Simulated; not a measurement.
# BaSnGe: further runs on a relaxed guess

Aim: for this structure of BaSnGe, repeat the electronic structure at other levels of theory and measure the bulk modulus from energies at several volumes.

Method: DFT PBE, scalar-relativistic, plane waves, PAW, unless a step names another level.

### 1 The system as given

It takes space group P-6m2 (No. 187, hexagonal). The conventional cell has a = 4.824 Å, b = 4.824 Å, c = 4.906 Å, α = 90.00°, β = 90.00°, γ = 120.00°. Ba (site symmetry -6m2) has 6 Sn at 3.71 Å and 6 Ge at 3.71 Å as nearest neighbours. Sn (site symmetry -6m2) is surrounded by 3 Ge at 2.79 Å. Ge (site symmetry -6m2) has 3 Sn at 2.79 Å as nearest neighbours.

Coordinates:

```cif
data_structure
_symmetry_space_group_name_H-M 'P-6m2'
_symmetry_Int_Tables_number 187
_cell_length_a 4.8243
_cell_length_b 4.8243
_cell_length_c 4.9064
_cell_angle_alpha 90.000
_cell_angle_beta 90.000
_cell_angle_gamma 120.000
_cell_volume 98.89
loop_
_atom_site_label
_atom_site_type_symbol
_atom_site_symmetry_multiplicity
_atom_site_Wyckoff_symbol
_atom_site_fract_x
_atom_site_fract_y
_atom_site_fract_z
_atom_site_occupancy
Ba1 Ba 1 a 0.00000 0.00000 0.00000 1
Sn1 Sn 1 f 0.66667 0.33333 0.50000 1
Ge1 Ge 1 d 0.33333 0.66667 0.50000 1
```

The cell was relaxed beforehand at this level, from a generated guess; it is a trial structure. At a tolerance of 0.05 Å it has space group P-6m2 (No. 187); it has 32.96 Å³/atom, an uncorrected energy of -0.49 eV/atom over the elements and, on its mesh, gap none (metal).

### 2 Level of theory: r2SCAN

Contents of input.yaml:

```yaml
crystal:
  lattice:
    - [4.8243231727, 0.0, 0.0]
    - [-2.4121615864, 4.1779864236, 0.0]
    - [0.0, 0.0, 4.9063731]
  atoms:
    - { symbol: Ba, position: [0.0, 0.0, 0.0] }
    - { symbol: Sn, position: [0.6666666667, 0.3333333333, 0.5] }
    - { symbol: Ge, position: [0.3333333333, 0.6666666667, 0.5] }
basis:
  ecutwfc: 500
kpoints:
  mp_grid: { grid: [12, 12, 10] }
  band_path:
    path:
      - [[0.0, 0.0, 0.0], [0.5, 0.0, 0.0], [0.33333333, 0.33333333, 0.0], [0.0, 0.0, 0.0], [0.0, 0.0, 0.5], [0.5, 0.0, 0.5], [0.33333333, 0.33333333, 0.5], [0.0, 0.0, 0.5]]
      - [[0.5, 0.0, 0.5], [0.5, 0.0, 0.0]]
      - [[0.33333333, 0.33333333, 0.5], [0.33333333, 0.33333333, 0.0]]
    npoints: 14
hamiltonian:
  xc: r2scan
scf:
  occupations: { method: gaussian, width: 0.1 }
  n_extra_bands: 7
output:
  forces: true
  stress: true
  eigenvalues: true
  populations: true
  dos: { projected: true, de: 0.02, nscf_kmesh: { grid: [15, 15, 12] } }
  bader: true
  write_density: true
  write_potential: true
  elf: true
  volumetric_format: npy
```

Launch:

```
$ dft run input.yaml --threads 1 --pin off --max-ram 3072MiB --backend cpu --events-out ev --progress --plain --runs-dir out
```

The log of the run:

```text
Warning: RAYON_NUM_THREADS=1 ignored (pool sized by the plan → 1); use --threads N
scf.n_extra_bands = 7 over 19 filled bands (N_el = 38.0): the run solves 26 bands
Engine: dft, aarch64-unknown-linux-gnu
Pseudopotentials: kind: paw
Pseudopotential: Ba, paw, valence charge 10, recommended cutoff 500 eV (meta_gga), Ba.paw
Pseudopotential: Sn, paw, valence charge 14, recommended cutoff 500 eV (meta_gga), Sn.paw
Pseudopotential: Ge, paw, valence charge 14, recommended cutoff 500 eV (meta_gga), Ge.paw
Functional definition: r2SCAN
  parameter k0 = 0.174
  parameter k1 = 0.065
  parameter a1 = 4.9479
  exchange = r2scan_x(k0 = k0, k1 = k1, a1 = a1)
  correlation = r2scan_c
Crystal: 3 atoms, lattice volume = 98.893 Å³
Basis set: ecut = 500 eV, 2519 PW (Γ), exchange–correlation on 144×144×144 points (64 copies of the dense FFT grid, shifted against one another)
Bands: 26, of which v1, the nominal top of the filled ones, is band 19 counted from 1 (18 counted from 0)
Symmetry: 12 space group operations
Space group: P-6m2 (ITA 187), of the structure as read, at distance tolerance 4.6e-5 Å
k-points: 114 of 1440 (time reversal used)
Non-local potential: Ba, projectors of the file, l = 0: 3, l = 1: 2, l = 2: 2, l = 3: 2
Non-local potential: Sn, projectors of the file, l = 0: 2, l = 1: 2, l = 2: 2, l = 3: 2
Non-local potential: Ge, projectors of the file, l = 0: 2, l = 1: 2, l = 2: 3, l = 3: 1
PAW form: soft (Blöchl's): semilocal exchange-correlation on the pseudo side does not see the compensation charge
PAW frozen core: Ba, regenerated for the run's functional (the file was generated under x = pbe(κ = 0.804, μ = 0.2195149727645171), c = pbe(β = 0.06672455060314922))
PAW frozen core: Sn, regenerated for the run's functional (the file was generated under x = pbe(κ = 0.804, μ = 0.2195149727645171), c = pbe(β = 0.06672455060314922))
PAW frozen core: Ge, regenerated for the run's functional (the file was generated under x = pbe(κ = 0.804, μ = 0.2195149727645171), c = pbe(β = 0.06672455060314922))
PAW one-centre angular grid: Ba, 302 points (default); XC on 160 Gauss nodes
PAW one-centre angular grid: Sn, 590 points (default); XC on 249 of its mesh's 2787 points in the sphere
PAW one-centre angular grid: Ge, 590 points (default); XC on 160 Gauss nodes
Initial density: superposition of atomic densities (neutral atoms: chi_scale 0, normalization atom), corrected by the library's trained network
Initial wavefunctions: pseudopotential atomic-orbital guess
Functional: x = r2scan, c = r2scan; τ floored in thin density (d = 2e-4 eV/Å³)
SCF iter   1: F=—  HF=-16307.601544 eV  |F-HF|=—  |Δ(HF+E_count)|=         —  Δρ=5.16e-3  dr2=3.53e-2  dr2_τ=4.08e-3  ethr=1.77e-3  ⟨swp⟩=9.1  Hψ=17010  notcnv=0  defer=31
preconditioner: auto → Kerker (q_TF=auto, 2.326 Å⁻¹)  [metal: Δε(μ)=0.026 eV  Ē_g=11.325 eV  σ=0.100 eV  W_gap=0.14  n_scr=20 (ndim 8)  ℏωp=14.9 eV  f_vac=0.000  D(μ)=1.60/eV (n_scr^D=8)]
SCF iter   2: F=—  HF=-16307.652700 eV  |F-HF|=—  |Δ(HF+E_count)|=   5.12e-2  Δρ=2.76e-3  dr2=1.49e-2  dr2_τ=1.91e-4  ethr=9.29e-5  ⟨swp⟩=2.0  Hψ=6530  notcnv=0  defer=196
SCF iter   3: F=—  HF=-16307.650838 eV  |F-HF|=—  |Δ(HF+E_count)|=   1.86e-3  Δρ=1.39e-3  dr2=4.61e-3  dr2_τ=7.83e-5  ethr=3.92e-5  ⟨swp⟩=2.7  Hψ=4826  notcnv=0  defer=196
SCF iter   4: F=—  HF=-16307.649962 eV  |F-HF|=—  |Δ(HF+E_count)|=   8.76e-4  Δρ=4.36e-4  dr2=3.64e-4  dr2_τ=6.01e-6  ethr=1.21e-5  ⟨swp⟩=2.0  Hψ=3666  notcnv=0  defer=196
SCF iter   5: F=—  HF=-16307.649998 eV  |F-HF|=—  |Δ(HF+E_count)|=   3.61e-5  Δρ=1.47e-4  dr2=3.58e-5  dr2_τ=7.00e-7  ethr=9.59e-7  ⟨swp⟩=2.3  Hψ=4064  notcnv=0  defer=196
SCF iter   6: F=—  HF=-16307.650004 eV  |F-HF|=—  |Δ(HF+E_count)|=   5.89e-6  Δρ=5.53e-5  dr2=8.17e-6  dr2_τ=7.54e-8  ethr=9.42e-8  ⟨swp⟩=2.0  Hψ=4306  notcnv=0  defer=196
SCF iter   7: F=—  HF=-16307.650005 eV  |F-HF|=—  |Δ(HF+E_count)|=   1.20e-6  Δρ=1.94e-5  dr2=1.46e-6  dr2_τ=6.75e-9  ethr=2.15e-8  ⟨swp⟩=2.0  Hψ=3610  notcnv=0  defer=196
SCF iter   8: F=-16307.650005 eV  HF=-16307.650005 eV  |F-HF|=1.77e-8  |Δ(HF+E_count)|=   9.41e-8  Δρ=6.31e-6  dr2=9.12e-8  dr2_τ=1.13e-9  ethr=2.63e-10  ⟨swp⟩=13.9  Hψ=24022  notcnv=0
SCF 1 converged in 8 iterations: F = -16307.650005 eV  dr2 = 9.12e-8
NSCF: frozen V_eff on 129 k-points
NSCF: frozen V_eff on 189 k-points
SCF converged after 8 iterations
Free energy (F): -16307.650005 eV
Harris-Foulkes:  -16307.650005 eV  (|F-HF|=1.77e-8)
Internal energy: -16307.642105 eV  (E = F + TS)
E sigma→0 (E₀):  -16307.646055 eV
Entropy (-TS):   -0.007900 eV (-2.633 meV/atom)
Fermi energy:    8.481339 eV
--- Per-component energies (eV) ---
  E_band       = -328.112079
  E_kinetic    = 464.897070
  E_local      = -4125.106080  (includes V_loc(G=0)·N_el)
  E_nonlocal   = 440.618494
  E_hartree    = 1957.455955
  E_xc         = -600.313221
  E_vxc        = -319.318211  (∫ρ·V_xc dr)
  E_paw        = -11443.392827  (= ΣΔE_a)
  E_vpaw       = -721.904920  (= ΣTr[D̂ρ^β])
  E_aug_tail   = 0.000016  (compensation charges beyond the density's cutoff)
  E_vtau       = 17.786749  (kinetic-family band-sum trace: ∫τ·v_τ [+ j·A + Jᵃ·Aᵃ] dr)
  E_ewald      = -3001.521481
  E_core_change = -0.280030  (= ΣΔE_core)
  E_smearing   = -0.007900  (= −TS)
  E_closure    = 0.000000  (closes the sum)
  Σ components = -16307.650005   (vs F -16307.650005, Δ=0.00e0)
--- Forces (eV/Å), atoms counted from 1 ---
  atom   1  Ba    -0.00000000    -0.00000000     0.00000000
  atom   2  Sn    -0.00000000    -0.00000000     0.00000000
  atom   3  Ge     0.00000000     0.00000000     0.00000000
  max |Σ_I F_I| component: 1.09e-16 eV/Å
--- Stress (GPa, compression-positive) ---
       -1.108426      -0.000000      -0.000000
       -0.000000      -1.108426      -0.000000
       -0.000000      -0.000000      -0.095109
  P = ⅓ Tr σ = -0.7707 GPa (-7.707 kbar)
--- Band table (eV; the first three rows and the last of 114) ---
  k-point 0: bands = ["-20.5054", "-16.4443", "-16.4443", "-16.3789", "-16.3789", "-16.3678", "-13.4497", "-13.4497", "-13.3735", "-13.3735", "-13.3677", "-5.3622", "-5.2371", "-5.2371", "-1.9855", "5.1657", "6.5318", "6.5318", "7.0699", "9.0865", "10.5945", "10.5945", "12.3315", "12.3315", "12.4054", "12.4129"]
  k-point 1: bands = ["-20.5048", "-16.4443", "-16.4443", "-16.3789", "-16.3789", "-16.3678", "-13.4497", "-13.4497", "-13.3736", "-13.3736", "-13.3674", "-5.3938", "-5.2354", "-5.2354", "-1.9249", "5.1861", "6.5627", "6.5627", "6.7431", "9.4112", "10.3314", "10.3314", "12.1624", "12.4829", "12.4829", "12.6872"]
  k-point 2: bands = ["-20.5034", "-16.4443", "-16.4443", "-16.3790", "-16.3790", "-16.3677", "-13.4496", "-13.4496", "-13.3739", "-13.3739", "-13.3666", "-5.4728", "-5.2312", "-5.2312", "-1.7669", "5.2378", "6.1265", "6.6479", "6.6479", "9.8775", "9.8775", "10.0676", "11.6573", "11.9465", "11.9465", "13.4503"]
  k-point 113: bands = ["-20.4877", "-16.4495", "-16.4455", "-16.3791", "-16.3788", "-16.3664", "-13.4478", "-13.4348", "-13.3781", "-13.3732", "-13.3582", "-5.4533", "-5.3673", "-5.3542", "-0.1686", "0.7265", "5.2152", "7.2689", "7.2765", "10.5589", "10.8159", "11.9632", "13.3053", "13.7327", "13.8883", "14.0314"]
--- Löwdin populations: 3 sites ---
  site symbol       q [e]
     0     Ba      8.2904
     1     Sn     14.5302
     2     Ge     14.8047
  spilling = 0.009862 (of n_electrons = 38.000000)
--- Bader charges: 3 sites ---
  site symbol  charge [e]  shift [e]
     0     Ba      1.2629     0.0000
     1     Sn     -0.4664     0.0000
     2     Ge     -0.7964     0.0000
  estimated error of the sums over rays = 7.7e-4 e
```

Wall time 3.2 min (1 thread of Arm Neoverse V1, shared host); peak memory 0.81 GiB.

Per atom:

| atom | Löwdin electrons | Bader charge (e) | Bader volume (Å³) |
| --- | --- | --- | --- |
| Ba1 | 8.29 | +1.26 | 30.0 |
| Sn2 | 14.53 | -0.47 | 36.0 |
| Ge3 | 14.80 | -0.80 | 32.9 |

The Löwdin counts miss 0.37 of the 38 electrons, which the atomic orbitals do not span, so they are no charges.

bands.tsv at the labelled points (eV, zero at the Fermi level; the bands nearest the Fermi level):

```tsv
point	band 16	band 17	band 18	band 19	band 20	band 21	band 22	band 23
Γ	-3.32	-1.95	-1.95	-1.41	0.60	2.11	2.11	3.85
M	-7.42	-2.60	-1.34	-1.12	1.01	2.62	3.19	3.92
K	-7.58	-4.04	-0.66	-0.50	1.67	2.15	2.87	4.05
Γ	-3.32	-1.95	-1.95	-1.41	0.60	2.11	2.11	3.85
A	-3.55	-3.01	-1.57	-1.57	0.69	0.69	2.13	2.42
L	-7.04	-3.03	-1.41	-1.37	0.04	4.48	4.62	4.90
H	-7.75	-3.27	-1.21	-1.21	2.08	2.33	3.48	4.82
A	-3.55	-3.01	-1.57	-1.57	0.69	0.69	2.13	2.42
L	-7.04	-3.03	-1.41	-1.37	0.04	4.48	4.62	4.90
M	-7.42	-2.60	-1.34	-1.12	1.01	2.62	3.19	3.92
H	-7.75	-3.27	-1.21	-1.21	2.08	2.33	3.48	4.82
K	-7.58	-4.04	-0.66	-0.50	1.67	2.15	2.87	4.05
```

Counts of states by energy window (eV from the Fermi level), total and by projection:

| from | to | total | Sn 5s | Sn 5p | Ge 4s | Ge 4p |
| --- | --- | --- | --- | --- | --- | --- |
| -8 | -7 | 0.70 | 0.36 | 0.05 | 0.09 | 0.17 |
| -7 | -6 | 0.67 | 0.28 | 0.08 | 0.14 | 0.14 |
| -6 | -5 | 0.35 | 0.13 | 0.05 | 0.09 | 0.07 |
| -5 | -4 | 0.21 | 0.08 | 0.03 | 0.06 | 0.04 |
| -4 | -3 | 0.94 | 0.04 | 0.38 | 0.03 | 0.41 |
| -3 | -2 | 1.57 | 0.01 | 0.68 | 0.01 | 0.74 |
| -2 | -1 | 1.75 | 0.01 | 0.74 | 0.01 | 0.82 |
| -1 | 0 | 1.80 | 0.13 | 0.63 | 0.12 | 0.64 |
| 0 | 1 | 1.44 | 0.10 | 0.48 | 0.10 | 0.44 |
| 1 | 2 | 1.37 | 0.05 | 0.41 | 0.06 | 0.37 |
| 2 | 3 | 1.65 | 0.06 | 0.34 | 0.06 | 0.32 |

The solved bands begin to run out at 3.9 eV, so nothing above is shown.

Below -8 eV lie 30 or so more states.

Density in a lattice plane of the grid's cell (edges 4.82 and 4.82 Å, at 0.500 of the third edge), which holds Sn and Ge.

Ten even steps from ' ' (0.03 e/Å³) to '@' (40.02 e/Å³):
```
                                                
                                                
                                                
                                                
              ..::--::                          
            ..==%%##--                          
            --##@@**..                          
          ..::==--..                            
            ....                                
                                                
                                  ....          
                              ..::::::..        
                            ..::----::          
                          ..::----::..          
                          ....::....            
                                                
                                                
                                                
                                                
                                                
```
Columns run along the first of these edges and rows up along the second, over one cell in 24 and 20 even steps from the bottom left corner. Atoms in the plane (fractional): Sn at (0.67, 0.33), Ge at (0.33, 0.67).

ELF in the same plane.

Ten even steps from '0' (0.00) to '9' (0.55):
```
111235678999999876432111
122356888888888876432111
234578877666778876432222
345787764334677876443333
567876531013577876555555
678875201003578876666666
899763101014789877666677
898752000146899866555567
998763223578997655555557
998766556789875544445557
999877778998654321124557
899888889986542000013557
888888888765531000024567
666666667665410000135567
544445566655410001455666
333334566655422234556664
222223566655544455566643
111123566665555556665432
111123567777666777654221
111224567899999876542211
```
Columns run along the first of these edges and rows up along the second, over one cell in 24 and 20 even steps from the bottom left corner. Atoms in the plane (fractional): Sn at (0.67, 0.33), Ge at (0.33, 0.67).

Both are smooth fields of the valence electrons: close to the nuclei they are not physical.

Maxima of ELF outside the ion cores: 0.74 beside Ge, off the lines to its neighbours, 1.3 Å from Ge; 0.68 beside Sn, off the lines to its neighbours, 1.7 Å from Sn.

### 3 The levels side by side

```csv
level,gap (eV),pressure (GPa),CPU time,against the first
PBE,0.00,0.0,1.9 min,× 1
r2SCAN,0.00,-0.8,3.2 min,× 1.7
```

All at the geometry relaxed with the first.

### 4 Point at V/V0 = 0.97

Contents of input.yaml:

```yaml
crystal:
  lattice:
    - [4.7755893037, 0.0, 0.0]
    - [-2.3877946518, 4.135781655, 0.0]
    - [0.0, 0.0, 4.8568103872]
  atoms:
    - { symbol: Ba, position: [0.0, 0.0, 0.0] }
    - { symbol: Sn, position: [0.6666666667, 0.3333333333, 0.5] }
    - { symbol: Ge, position: [0.3333333333, 0.6666666667, 0.5] }
basis:
  ecutwfc: 420
kpoints:
  mp_grid: { grid: [12, 12, 10] }
hamiltonian:
  xc: pbe
scf:
  occupations: { method: gaussian, width: 0.1 }
output:
  forces: true
  stress: true
  eigenvalues: true
  write_density: true
  write_potential: true
  elf: true
  volumetric_format: npy
relax:
  adjacent_minimum: "off"
  f_tol: 0.01
  max_steps: 30
  cell: { stress_tol: 0.1, fix: [volume] }
```

Launch:

```
$ dft run input.yaml --threads 1 --pin off --max-ram 3072MiB --backend cpu --events-out ev --progress --plain --runs-dir out
```

The log of the run, cut to the lines that bear on the results:

```text
Warning: RAYON_NUM_THREADS=1 ignored (pool sized by the plan → 1); use --threads N
[...]
Pseudopotentials: kind: paw
Pseudopotential: Ba, paw, valence charge 10, recommended cutoff 420 eV (normal), Ba.paw
Pseudopotential: Sn, paw, valence charge 14, recommended cutoff 420 eV (normal), Sn.paw
Pseudopotential: Ge, paw, valence charge 14, recommended cutoff 420 eV (normal), Ge.paw
Functional definition: PBE
[...]
Crystal: 3 atoms, lattice volume = 95.926 Å³
Basis set: ecut = 420 eV, 1859 PW (Γ), exchange–correlation on 64×64×72 points (8 copies of the dense FFT grid, shifted against one another)
Bands: 23, of which v1, the nominal top of the filled ones, is band 19 counted from 1 (18 counted from 0)
Symmetry: 12 space group operations
Space group: P-6m2 (ITA 187), of the structure as read, at distance tolerance 4.6e-5 Å
k-points: 114 of 1440 (time reversal used)
[...]
--- Stress (GPa, compression-positive) ---
        1.028331       0.000000      -0.000000
        0.000000       1.028331      -0.000000
       -0.000000      -0.000000       0.929873
  P = ⅓ Tr σ = 0.9955 GPa (9.955 kbar)
--- Band table (eV; the first three rows and the last of 114) ---
[... band rows left out ...]
[...]
--- Relaxed structure (2 steps of the walk, 2 accepted, 1 SCFs on fresh bases) ---
  F+E_penalty+E_count = -16270.20569696 eV   max|allowed force component| = 2.606e-16 eV/Å   (the final SCF, on the basis selected at the relaxed cell)
  cell:  # Å, volume = 95.9259 Å³
    - [4.78608859204124, -2.893100310643973e-11, -1.1709829682438998e-30]
    - [-2.393044295995565, 4.144874305485076, 1.67879014380482e-19]
    - [8.17346834507034e-34, 1.971469020476374e-19, 4.835524897035033]
  atoms:
    - { symbol: Ba, position: [1.1895605233471549e-35, 1.0348332377949044e-35, 7.24454326306137e-71] }
    - { symbol: Sn, position: [0.6666666666666666, 0.3333333333333333, 0.5000000000000001] }
    - { symbol: Ge, position: [0.3333333333333333, 0.6666666666666666, 0.5000000000000001] }
```

Run time: 1.8 min. Hardware: 1 thread of Arm Neoverse V1, shared host; peak memory 0.52 GiB.

Step by step:

```csv
step,E - E(step 1) (eV/cell),largest force component (eV/Å),pressure (GPa),volume (Å³)
1,0.0000,0.0000,1.05,95.93
2,-0.0006,0.0000,1.00,95.93
3,-0.0006,0.0000,1.00,95.93
```

Step 1 is the start. Step 3 repeats the geometry before it on a plane-wave basis chosen anew for that cell, so its energy need not be comparable with the rows above.

|  | before | after | change |
| --- | --- | --- | --- |
| a (Å) | 4.776 | 4.786 | +0.2 % |
| b (Å) | 4.776 | 4.786 | +0.2 % |
| c (Å) | 4.857 | 4.836 | -0.4 % |
| volume (Å³/atom) | 31.98 | 31.98 | 0.0 % |
| shortest distance (Å) | 2.757 | 2.763 | +0.2 % |
| space group (0.01 Å) | P-6m2 | P-6m2 | same |

Forces and stress were held to the start's 12 operations: a distortion of lower symmetry was not tested.

Density in a lattice plane of the grid's cell (edges 4.79 and 4.79 Å, at 0.500 of the third edge), which holds Sn and Ge.

Ten even steps from ' ' (0.03 e/Å³) to '@' (43.21 e/Å³):
```
                                                
                                                
                                                
                                                
                ::--::                          
            ..--%%##::                          
            ::##@@++..                          
            ::====..                            
            ....                                
                                                
                                  ....          
                              ..::::....        
                            ..::----..          
                            ::----::..          
                          ....::....            
                                                
                                                
                                                
                                                
                                                
```
Columns run along the first of these edges and rows up along the second, over one cell in 24 and 20 even steps from the bottom left corner. Atoms in the plane (fractional): Sn at (0.67, 0.33), Ge at (0.33, 0.67).

ELF in the same plane.

Values, 12 rows by 12 columns:
```
0.10 0.14 0.26 0.42 0.49 0.47 0.47 0.49 0.42 0.26 0.14 0.10
0.18 0.26 0.43 0.43 0.39 0.33 0.39 0.43 0.43 0.26 0.17 0.16
0.30 0.42 0.43 0.32 0.06 0.06 0.32 0.43 0.42 0.30 0.29 0.29
0.41 0.49 0.39 0.06 0.03 0.06 0.39 0.49 0.41 0.38 0.38 0.38
0.48 0.47 0.33 0.06 0.06 0.33 0.47 0.48 0.34 0.32 0.32 0.34
0.50 0.47 0.39 0.32 0.39 0.47 0.50 0.31 0.29 0.23 0.29 0.31
0.48 0.49 0.43 0.43 0.49 0.48 0.31 0.21 0.02 0.02 0.21 0.31
0.42 0.42 0.43 0.42 0.41 0.34 0.29 0.02 0.00 0.02 0.29 0.34
0.30 0.26 0.26 0.30 0.38 0.32 0.23 0.02 0.02 0.23 0.32 0.38
0.17 0.14 0.17 0.29 0.38 0.32 0.29 0.21 0.29 0.32 0.38 0.29
0.10 0.10 0.16 0.29 0.38 0.34 0.31 0.31 0.34 0.38 0.29 0.16
0.07 0.10 0.18 0.30 0.41 0.48 0.50 0.48 0.42 0.30 0.17 0.10
```
Columns run along the first of these edges and rows up along the second, over one cell in 12 and 12 even steps from the bottom left corner. Atoms in the plane (fractional): Sn at (0.67, 0.33), Ge at (0.33, 0.67).

Both are smooth fields of the valence electrons: close to the nuclei they are not physical.

The highest ELF values outside the cores: 0.71 beside Ge, off the lines to its neighbours, 1.5 Å from Ge; 0.65 beside Sn, off the lines to its neighbours, 1.6 Å from Sn.

[end of part 1 of 2]
